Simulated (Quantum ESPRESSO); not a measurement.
Write the native input for Quantum ESPRESSO 7.5 that does the following.

```
Task                : single point
Functional          : PBE
Potentials or basis : SSSP 1.3 efficiency PBE
Cutoff              : 816 eV
Density cutoff      : 5987 eV
k mesh              : 7 × 7 × 4
Occupations         : fermi-dirac, width 0.05 eV
Spin                : no spin polarisation
Mixing beta         : 0.5
Most SCF iterations : 120
SCF threshold       : 1.2e-09 Ry
```

Crystal: HfOsW.

```
Hf Os W
1.0
     3.80755    0.00000    0.00000
     0.00000    3.80755    0.00000
     0.00000    0.00000    6.55746
Hf Os W
2 2 2
Cartesian
  1.9038 1.9038 0.0000
  0.0000 0.0000 0.0000
  1.9038 0.0000 4.1951
  0.0000 1.9038 2.3623
  1.9038 0.0000 1.6001
  0.0000 1.9038 4.9574
```

The cell was built by a generator and needn't be a form met in nature.

One way to write it, as run:

pw.in

```
&CONTROL
  calculation = 'scf'
  prefix = 'pwscf'
  outdir = './tmp'
  pseudo_dir = './pseudo'
  tprnfor = .true.
  tstress = .true.
  disk_io = 'low'
/
&SYSTEM
  ibrav = 0
  nat = 6
  ntyp = 3
  ecutwfc = 60
  ecutrho = 440
  nbnd = 55
  occupations = 'smearing'
  smearing = 'fd'
  degauss = 0.00367493
/
&ELECTRONS
  conv_thr = 1.2d-09
  electron_maxstep = 120
  mixing_beta = 0.5
/
ATOMIC_SPECIES
Hf   178.4900 Hf-sp.oncvpsp.upf
Os   190.2300 Os_pbe_v1.2.uspp.F.UPF
W    183.8400 W_pbe_v1.2.uspp.F.UPF
CELL_PARAMETERS angstrom
   3.8075465100    0.0000000000    0.0000000000
   0.0000000000    3.8075465100    0.0000000000
   0.0000000000    0.0000000000    6.5574625200
ATOMIC_POSITIONS crystal
Hf     0.5000000000    0.5000000000    0.0000000000
Hf     0.0000000000    0.0000000000    0.0000000000
Os     0.5000000000    0.0000000000    0.6397475600
Os     0.0000000000    0.5000000000    0.3602524400
W      0.5000000000    0.0000000000    0.2440061300
W      0.0000000000    0.5000000000    0.7559938700
K_POINTS automatic
7 7 4 0 0 0
```

pp_density.in

```
&INPUTPP
  prefix = 'pwscf'
  outdir = './tmp'
  filplot = 'density.dat'
  plot_num = 0
/
&PLOT
  nfile = 1
  filepp(1) = 'density.dat'
  iflag = 3
  output_format = 6
  fileout = 'density.cube'
/
```

pp_potential.in

```
&INPUTPP
  prefix = 'pwscf'
  outdir = './tmp'
  filplot = 'potential.dat'
  plot_num = 11
/
&PLOT
  nfile = 1
  filepp(1) = 'potential.dat'
  iflag = 3
  output_format = 6
  fileout = 'potential.cube'
/
```

Potentials or basis: SSSP 1.3 efficiency PBE.

Run with:

```console
$ OMP_NUM_THREADS=1 pw.x -in pw.in > pw.out
$ OMP_NUM_THREADS=1 pp.x -in pp_density.in > pp_density.out
$ OMP_NUM_THREADS=1 pp.x -in pp_potential.in > pp_potential.out
```

Results of the run:

The pressure is 42.6 GPa. The largest force is 9.310 eV/Å. The band gap on the k mesh is none (metal or under the smearing width).

Caveat: the pressure on the cell as given is tens of GPa; forces of over 1 eV/Å show positions far from the minimum, so gaps and moduli don't describe the material at rest.

Run time: 3.5 min on 1 thread of Intel(R) Xeon(R) Platinum 8488C (Sapphire Rapids), with other jobs on the host, peak memory 1.1 GiB.
